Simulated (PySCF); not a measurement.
# C5H10Se: a tour of settings, part 2 of 2

PySCF 2.14.0. Atoms count from 0. Earlier steps stand in the parts before.

## (5) Spin-spin couplings: PBE0/6-311G** in acetonitrile

Job settings and geometry (Å):

```
{"job": {"kind": "j", "xc": "PBE0", "basis": "6-311G**", "solvent": "acetonitrile"}, "charge": 0, "multiplicity": 1}
C      2.128235    -0.660980     2.352477
C      1.632980    -0.549371     1.131734
C      0.648064    -1.491153     0.552115
Se    -1.199268    -0.742285     0.571534
C     -0.890311     0.748495    -0.693243
C     -2.196019     1.427291    -1.056113
H      1.846292    -1.473161     3.002468
H      2.835247     0.047860     2.748011
H      1.929036     0.275713     0.496657
H      0.575332    -2.410471     1.133580
H      0.863575    -1.724707    -0.492242
H     -0.208029     1.448305    -0.208281
H     -0.408073     0.319191    -1.573975
H     -2.878683     0.719263    -1.522381
H     -2.676251     1.831496    -0.166577
H     -2.009726     2.243460    -1.752209
```

Level: PBE0/6-311G** indirect spin-spin coupling, non-relativistic, IEF-PCM acetonitrile.

Log:

```text
coarse grid: 57952 points
cycle   1  E = -2597.5079266467  dE = -2.449e+00  |g| = 1.702e+00  |ddm| = 3.082e+00
cycle   2  E = -2597.5097406456  dE = -1.814e-03  |g| = 7.624e-01  |ddm| = 6.246e-01
cycle   3  E = -2597.5456280442  dE = -3.589e-02  |g| = 3.839e-01  |ddm| = 5.211e-01
cycle   4  E = -2597.5644569143  dE = -1.883e-02  |g| = 4.926e-02  |ddm| = 2.607e-01
cycle   5  E = -2597.5651030968  dE = -6.462e-04  |g| = 9.696e-03  |ddm| = 5.045e-02
cycle   6  E = -2597.5651246576  dE = -2.156e-05  |g| = 2.925e-03  |ddm| = 9.407e-03
cycle   7  E = -2597.5651266389  dE = -1.981e-06  |g| = 1.172e-03  |ddm| = 2.853e-03
final grid: 122840 points
cycle   8  E = -2597.5651882424  dE =  3.000e-07  |g| = 1.741e-03  |ddm| = 3.423e-03
cycle   9  E = -2597.5651871082  dE =  1.134e-06  |g| = 2.737e-03  |ddm| = 2.886e-03
cycle  10  E = -2597.5651890020  dE = -1.894e-06  |g| = 1.768e-04  |ddm| = 1.770e-03
cycle  11  E = -2597.5651890096  dE = -7.594e-09  |g| = 1.012e-05  |ddm| = 1.153e-04
cycle  12  E = -2597.5651890096  dE = -1.774e-11  |g| = 5.764e-06  |ddm| = 1.464e-05
converged SCF energy = -2597.5651890096

Indirect spin-spin couplings (Hz)
  i      j    bonds     total        FC       PSO       DSO        SD
  0 C    1 C    1     75.435    84.458    -9.198     0.174         -
  0 C    2 C    2      0.461     0.586    -0.122    -0.004         -
  0 C    6 H    1    141.061   139.955     0.430     0.676         -
  0 C    7 H    1    145.059   143.976     0.462     0.622         -
  0 C    8 H    2      0.012     1.680    -1.201    -0.467         -
  0 C    9 H    3      6.173     6.381    -0.305     0.097         -
  0 C   10 H    3      7.080     7.183     0.288    -0.391         -
  1 C    2 C    1     43.896    45.239    -1.631     0.288         -
  1 C    4 C    3      0.819     0.823    -0.049     0.045         -
  1 C    5 C    4     -0.301    -0.280     0.022    -0.043         -
  1 C    6 H    2     -3.402    -1.542    -1.430    -0.430         -
  1 C    7 H    2     -1.758     0.002    -1.291    -0.469         -
  1 C    8 H    1    142.163   141.006     0.151     1.006         -
  1 C    9 H    2     -4.402    -4.148    -0.248    -0.006         -
  1 C   10 H    2     -4.235    -4.176    -0.074     0.016         -
  1 C   11 H    4      0.262     0.075    -0.221     0.408         -
  1 C   15 H    5     -0.183    -0.145     0.097    -0.134         -
  2 C    4 C    2     -0.688    -0.711     0.018     0.005         -
  2 C    5 C    3      2.571     2.685    -0.017    -0.097         -
  2 C    6 H    3      8.697     8.677    -0.130     0.151         -
  2 C    7 H    3     13.466    13.525     0.326    -0.386         -
  2 C    8 H    2      3.905     4.029    -0.105    -0.019         -
  2 C    9 H    1    132.806   131.151     0.405     1.251         -
  2 C   10 H    1    137.169   135.471     0.459     1.238         -
  2 C   11 H    3      0.419     0.368    -0.029     0.080         -
  2 C   12 H    3      1.933     1.801    -0.107     0.239         -
  2 C   13 H    4     -0.312    -0.071     0.121    -0.363         -
  2 C   14 H    4     -0.424    -0.164     0.165    -0.426         -
  2 C   15 H    4      0.741     0.868     0.166    -0.293         -
  4 C    5 C    1     33.059    33.365    -0.550     0.243         -
  4 C    8 H    4      0.334     0.163    -0.204     0.376         -
  4 C    9 H    3      4.902     5.180     0.281    -0.560         -
  4 C   10 H    3      1.918     1.782    -0.053     0.189         -
  4 C   11 H    1    134.403   132.750     0.420     1.233         -
  4 C   12 H    1    133.886   132.236     0.419     1.231         -
  4 C   13 H    2     -6.045    -6.134     0.056     0.033         -
  4 C   14 H    2     -6.121    -6.215     0.059     0.035         -
  4 C   15 H    2     -1.505    -1.675     0.189    -0.020         -
  5 C   10 H    4     -0.500    -0.392     0.106    -0.214         -
  5 C   11 H    2     -3.634    -3.716     0.150    -0.068         -
  5 C   12 H    2     -3.990    -4.066     0.152    -0.075         -
  5 C   13 H    1    117.280   115.358     1.143     0.779         -
  5 C   14 H    1    116.785   114.846     1.160     0.779         -
  5 C   15 H    1    119.331   117.453     1.174     0.703         -
  6 H    7 H    2     -2.000    -1.842     3.250    -3.408         -
  6 H    8 H    3     14.195    15.021     2.284    -3.109         -
  6 H    9 H    4     -0.153    -0.725    -1.316     1.889         -
  6 H   10 H    4     -1.570    -1.472     1.145    -1.243         -
  6 H   12 H    6     -0.300     0.008     0.668    -0.976         -
  6 H   13 H    7     -0.404    -0.022     0.518    -0.900         -
  6 H   14 H    7     -0.285    -0.003     0.342    -0.624         -
  6 H   15 H    7     -0.290    -0.051     0.551    -0.791         -
  7 H    8 H    3      9.499     9.764     0.211    -0.475         -
  7 H    9 H    4     -0.713    -0.536     1.298    -1.475         -
  7 H   10 H    4     -0.543    -0.365     1.362    -1.539         -
  7 H   13 H    7     -0.295    -0.025     0.556    -0.826         -
  7 H   14 H    7     -0.157    -0.003     0.279    -0.433         -
  7 H   15 H    7     -0.179    -0.053     0.371    -0.497         -
  8 H    9 H    3      9.918    10.159     2.232    -2.473         -
  8 H   10 H    3      5.305     4.890     0.124     0.291         -
  8 H   11 H    5      0.855     0.023    -1.944     2.777         -
  8 H   12 H    5      0.440    -0.013    -0.819     1.272         -
  8 H   13 H    6     -0.198     0.051     0.525    -0.775         -
  9 H   10 H    2    -10.698   -11.351     2.083    -1.430         -
  9 H   11 H    4     -1.141    -0.504     1.069    -1.705         -
  9 H   12 H    4     -0.854    -0.388     0.870    -1.337         -
  9 H   13 H    5     -0.681     0.085     0.704    -1.470         -
  9 H   14 H    5     -0.854    -0.008     0.823    -1.669         -
  9 H   15 H    5      0.248     0.779     0.922    -1.454         -
 10 H   12 H    4      0.785    -0.026    -1.530     2.341         -
 10 H   13 H    5     -0.302     0.024     0.234    -0.559         -
 10 H   14 H    5     -0.638    -0.027     0.779    -1.391         -
 10 H   15 H    5     -0.304    -0.105     0.486    -0.685         -
 11 H   12 H    2     -8.450    -9.106     1.995    -1.339         -
 11 H   13 H    3     13.042    13.235     2.301    -2.494         -
 11 H   14 H    3      4.132     3.795     0.303     0.033         -
 11 H   15 H    3      3.307     3.069     0.405    -0.167         -
 12 H   13 H    3      4.076     3.745     0.325     0.007         -
 12 H   14 H    3     13.415    13.612     2.303    -2.500         -
 12 H   15 H    3      3.479     3.251     0.425    -0.197         -
 13 H   14 H    2    -11.900   -12.114     2.382    -2.168         -
 13 H   15 H    2    -13.010   -13.053     2.483    -2.439         -
 14 H   15 H    2    -13.201   -13.250     2.478    -2.429         -
```

Wall time 28 s (1 thread of Intel Xeon 6975P-C, shared host); peak memory 0.97 GiB.

This basis has no tight s functions, so the Fermi-contact terms are rough.

A choice of the couplings up to four bonds, sorted by the number of bonds, with means over like pairs; isotopes 13C, 1H:

```
   pair  bonds  J (Hz)  Fermi contact (Hz)  dihedral (°)
  C0–H7      1   145.1               144.0             –
  C1–H8      1   142.2               141.0             –
  C0–H6      1   141.1               140.0             –
  C2–H9      1   135.0               133.3             –
 C4–H11      1   134.1               132.5             –
 C5–H13      1   117.8               115.9             –
  C0–C1      1    75.4                84.5             –
  C1–C2      1    43.9                45.2             –
  C4–C5      1    33.1                33.4             –
H13–H14      2   -12.7               -12.8             –
 H9–H10      2   -10.7               -11.4             –
H11–H12      2    -8.4                -9.1             –
 C4–H13      2    -4.6                -4.7             –
  C1–H9      2    -4.3                -4.2             –
  C2–H8      2     3.9                 4.0             –
 C5–H11      2    -3.8                -3.9             –
  C1–H6      2    -3.4                -1.5             –
  H6–H7      2    -2.0                -1.8             –
  H6–H8      3    14.2                15.0           180
  C2–H7      3    13.5                13.5          -179
  H7–H8      3     9.5                 9.8             0
  C2–H6      3     8.7                 8.7             1
  H8–H9      3     7.6                 7.5             –
H11–H13      3     6.9                 6.8             –
  C0–H9      3     6.6                 6.8             –
  C4–H9      3     3.4                 3.5             –
  C2–C5      3     2.6                 2.7           172
```

Means hide unlike values in this fixed geometry: C4–H13 from -6.1 to -1.5 Hz; H8–H9 from 5.3 to 9.9 Hz; H11–H13 from 3.3 to 13.4 Hz. They hold only if the pairs exchange fast.

The spin-dipole term was not solved, so all couplings lack that part.

The response was solved for the nuclei of C, H alone, so couplings that need other nuclei can be missing.

Shifts (PBE0/pcSseg-1, unscaled) and these couplings together give the proton spectrum at 500 MHz below.

1H NMR δ 6.46 (ddt, J = 14.2, 9.5, 7.6 Hz, 1H), 5.52 (dd, J = 14.2, 2.0 Hz, 1H), 5.41 (dd, J = 9.5, 2.0 Hz, 1H), 3.13 (d, J = 7.6 Hz, 2H), 2.83 (q, J = 6.9 Hz, 2H), 1.41 (t, J = 6.9 Hz, 3H). The letters are first-order; like nuclei with unlike couplings give more lines.

## (6) Excited states and response: WP04/STO-3G

The job, as its differences from that of step 5:

```diff
@@ -1,2 +1,2 @@
-{"job": {"kind": "j", "xc": "PBE0", "basis": "6-311G**", "solvent": "acetonitrile"}, "charge": 0, "multiplicity": 1}
+{"job": {"kind": "uv", "xc": "WP04", "basis": "STO-3G", "nstates": 3, "ntriplets": 0, "tda": false, "scf": {"level_shift": 0.2}}, "charge": 0, "multiplicity": 1}
 C      2.128235    -0.660980     2.352477
```

Method: TDDFT WP04/STO-3G, vertical, gas phase, core orbitals frozen in the response.

Log:

```text
final grid: 122840 points
cycle   1  E = -2586.2874301620  dE = -2.749e+00  |g| = 4.596e-01  |ddm| = 4.866e+00
cycle   2  E = -2586.4071875623  dE = -1.198e-01  |g| = 2.130e-01  |ddm| = 1.446e+00
cycle   3  E = -2586.4220592016  dE = -1.487e-02  |g| = 4.742e-02  |ddm| = 2.982e-01
cycle   4  E = -2586.4232676464  dE = -1.208e-03  |g| = 1.302e-02  |ddm| = 8.909e-02
cycle   5  E = -2586.4233603323  dE = -9.269e-05  |g| = 6.417e-03  |ddm| = 2.799e-02
cycle   6  E = -2586.4233784595  dE = -1.813e-05  |g| = 1.339e-03  |ddm| = 1.038e-02
cycle   7  E = -2586.4233799257  dE = -1.466e-06  |g| = 4.582e-04  |ddm| = 3.547e-03
cycle   8  E = -2586.4233801548  dE = -2.291e-07  |g| = 1.840e-04  |ddm| = 1.463e-03
cycle   9  E = -2586.4233802042  dE = -4.942e-08  |g| = 9.317e-05  |ddm| = 7.165e-04
cycle  10  E = -2586.4233802169  dE = -1.268e-08  |g| = 4.297e-05  |ddm| = 3.670e-04
cycle  11  E = -2586.4233802200  dE = -3.140e-09  |g| = 2.121e-05  |ddm| = 1.868e-04
cycle  12  E = -2586.4233802208  dE = -7.540e-10  |g| = 1.081e-05  |ddm| = 9.401e-05
level shift removed, Fock matrix diagonalised once more
converged SCF energy = -2586.4233802208

Static polarisability (au): isotropic 41.774, principal 27.176 36.697 61.451

Singlet excitations
state   eV       nm        f      main configurations
  1   4.8029    258.1   0.00744   H->L 0.99
  2   6.7793    182.9   0.00267   H->L+1 0.98
  3   7.6895    161.2   0.19269   H-1->L 0.42, H-2->L 0.38, H->L+2 0.17
```

It took 3.9 s on 1 thread of Intel Xeon 6975P-C, shared host.

This run: HOMO -5.39 eV, LUMO -0.09 eV; lowest singlet 4.80 eV.

## (7) Comparing the runs: NMR shifts

Shifts (ppm) of some atoms, chosen among heavy atoms and hydrogens apart, means over like atoms, with basis size and wall time:

```csv
run,C1,C0,C4,C5,H8,H11,Se3,functions,time
PBE0/pcSseg-1,145.6,123.4,29.9,14.9,6.46,2.83,340,176,18 s
PBE0/pcSseg-1 in benzene,146.7,124.0,30.6,15.2,6.56,2.91,338,176,16 s
```

## (8) Side by side: electronic excitations

Excitations and ground-state properties, with basis size and wall time:

| run | lowest singlet (eV) | brightest (eV) | f | gap (eV) | α (Å³) | μ (D) | functions | time |
| --- | --- | --- | --- | --- | --- | --- | --- | --- |
| PBE0/def2-SVPD | 4.17 | 6.19 | 0.204 | 5.53 | 13.94 | 1.57 | 221 | 24 s |
| WP04/STO-3G | 4.80 | 7.69 | 0.193 | 5.30 | 6.19 | 1.25 | 53 | 3.9 s |

## (9) What came out

The summary covers parts 1 to 2.

```
                                                              quantity                                            value
                                13C shifts against TMS (PBE0/pcSseg-1)               145.6, 123.4, 39.9, 29.9, 14.9 ppm
1H shifts against TMS (PBE0/pcSseg-1, means over atoms taken as alike)           6.46, 5.52, 5.41, 3.13, 2.83, 1.41 ppm
                             77Se shifts against Me2Se (PBE0/pcSseg-1)                                          340 ppm
                                       lowest singlet (PBE0/def2-SVPD)                      4.17 eV (297 nm), f = 0.007
                              brightest single state of those computed                      state 5, 6.19 eV, f = 0.204
                                                        lowest triplet                                          3.67 eV
                         largest coupling of the table (PBE0/6-311G**)                          1J(C,H) C0–H7, 145.1 Hz
                                             range of the shift of Se3                                   338 to 340 ppm
                                           range of the lowest singlet                                  4.17 to 4.80 eV
                                         property runs in this session  5, of which 0 failed and 1 gave unsound results
```

What this shows: Single values in the summary come from the first sound run of each kind (PBE0/pcSseg-1; PBE0/def2-SVPD; PBE0/6-311G**), which need not be the best level. The most deshielded hydrogen is H8 (hydrogen on an alkene CH), at 6.46 ppm: a vinylic proton, deshielded by the sp2 carbon and the C=C anisotropy. At PBE0/pcSseg-1: The widest tensor belongs to Se3: span 1007 ppm, with a paramagnetic part of -1581 ppm. At PBE0/def2-SVPD, states above −ε(HOMO) (5.99 eV) lie where TDDFT describes them poorly and they hang on the basis; the brightest is among them. In the run at PBE0/6-311G**, the largest coupling of the table is C0–H7, 145.1 Hz, of which the Fermi-contact term gives 144.0 Hz. Couplings across rotatable bonds belong to this one conformer; where others are populated, the observed values are averages. Across the 2 runs the shift of Se3 moves most, between 338 (PBE0/pcSseg-1 in benzene) and 340 ppm (PBE0/pcSseg-1). Each shift counts from a reference computed in the same medium, and that reference moves with the solvent too, so shifts and shieldings show the solvent's effect differently. The lowest singlet runs from 4.17 eV (PBE0/def2-SVPD) to 4.80 eV (WP04/STO-3G), while the orbital gap spans 5.30 to 5.53 eV. A minimal basis can't describe excited states, so its value is no measure of the functional. The lowest state need not be the same one in every run. The runs solved for a few states only, so the brightest column depends on that window. Spin-orbit coupling is left out, which matters for shieldings and couplings at and beside the heavy atoms. Couplings from bases without tight functions are rough.
